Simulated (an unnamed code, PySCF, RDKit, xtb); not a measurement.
# C3HFNa+: from the formula to a structure

Task: start from the formula C3HFNa+ (charge +1), draw up candidate structures, narrow them down in stages, and characterise the one that lies lowest at 298.15 K.

Plan: many cheap relaxations first (GFN2-xTB), then density-functional screening, relaxation at r2SCAN-D4/def2-SVP, vibrations and a final energy. The numbers are computed, not measured.

11 further runs of the same task are left out: 11 set aside as unsound or not needed.

## Step 1: Candidates

All bonding patterns within simple valence rules are listed by program: one Lewis structure each, at most two rings and one unusual centre or charged pair. O–O, O–halogen and N–halogen bonds and N–N–N chains are not drawn. That gives 8 candidates.

```
label                 SMILES     spin
 c014       Fc1[cH+][c]1[Na]  singlet
 c115          FC=C=[C+][Na]  singlet
 c279    FC1=[C+][C@@H]1[Na]  singlet
 c532    F[C@]1([Na])[C+]=C1  singlet
 c543  F[C@@H]1[C+]=[C]1[Na]  singlet
 c550     [CH+]=C=[C](F)[Na]  singlet
 c715          FC#C[CH+][Na]  singlet
 c751     [C+]#C[C@H](F)[Na]  singlet
```

Candidates are built by distance geometry, with a force field where one applies, in up to four conformers (letters a to d). 16 starts with atoms placed at random are added, to find patterns that the rules miss.

Q: Predict the outcome of this search (final energies at CCSD(T)/def2-TZVP).

| quantity | value |
| --- | --- |
| lowest structure found | Fc1[cH+][c]1[Na], singlet, Cs |
| next finalist | FC=C=[C+][Na], singlet, 8.3 kcal/mol higher in G |
| share at equilibrium, among the finalists | 100.0 % |
| harmonic wavenumbers, lowest and highest (r2SCAN-D4/def2-SVP) | 97 and 3251 cm⁻¹ |
| rotational constants, same geometry | 0.3767, 0.06619, 0.0563 cm⁻¹ |
| HOMO energy (PBE0/def2-TZVPD) | -12.52 eV |
| LUMO energy (PBE0/def2-TZVPD) | -5.63 eV |
| HOMO–LUMO gap (PBE0/def2-TZVPD) | 6.88 eV |
| lowest excitation (TD-CAM-B3LYP/def2-SVPD) | 5.15 eV (f = 0.014) |
| strongest of the states computed, same level | 6.87 eV (f = 0.173) |
| lowest triplet excitation, same level, Tamm-Dancoff | 4.00 eV |
| vertical ionisation energy | 15.03 eV |
| vertical recombination energy (electron added) | 4.05 eV |
| vertical triplet less singlet | +3.88 eV |

The search ends on `Fc1[cH+][c]1[Na]`. Among the finalists first place is clear (8.3 kcal/mol); structures outside the list aren't covered. GFN2-xTB, HF/STO-3G, r2SCAN-D4/def2-SVP, r2SCAN-D4/def2-SVP, relaxed, HF/def2-TZVP and MP2/def2-TZVP already put its bonding pattern lowest among the structures in one piece. The search is not exhaustive (a finite list of starts, one conformer a finalist), so a lower isomer can't be ruled out. Patterns outside the rules of the enumeration were met only by chance. Bonds to the alkali or alkaline-earth atom are largely ionic, and its place along soft bends is ill-defined.

Hardware: 67 of the runs behind this (inputs of 6 atoms; 1 unconverged or failed), on 2 threads of Arm Neoverse V1. The hosts were shared, and one program was a development build of the unnamed code.
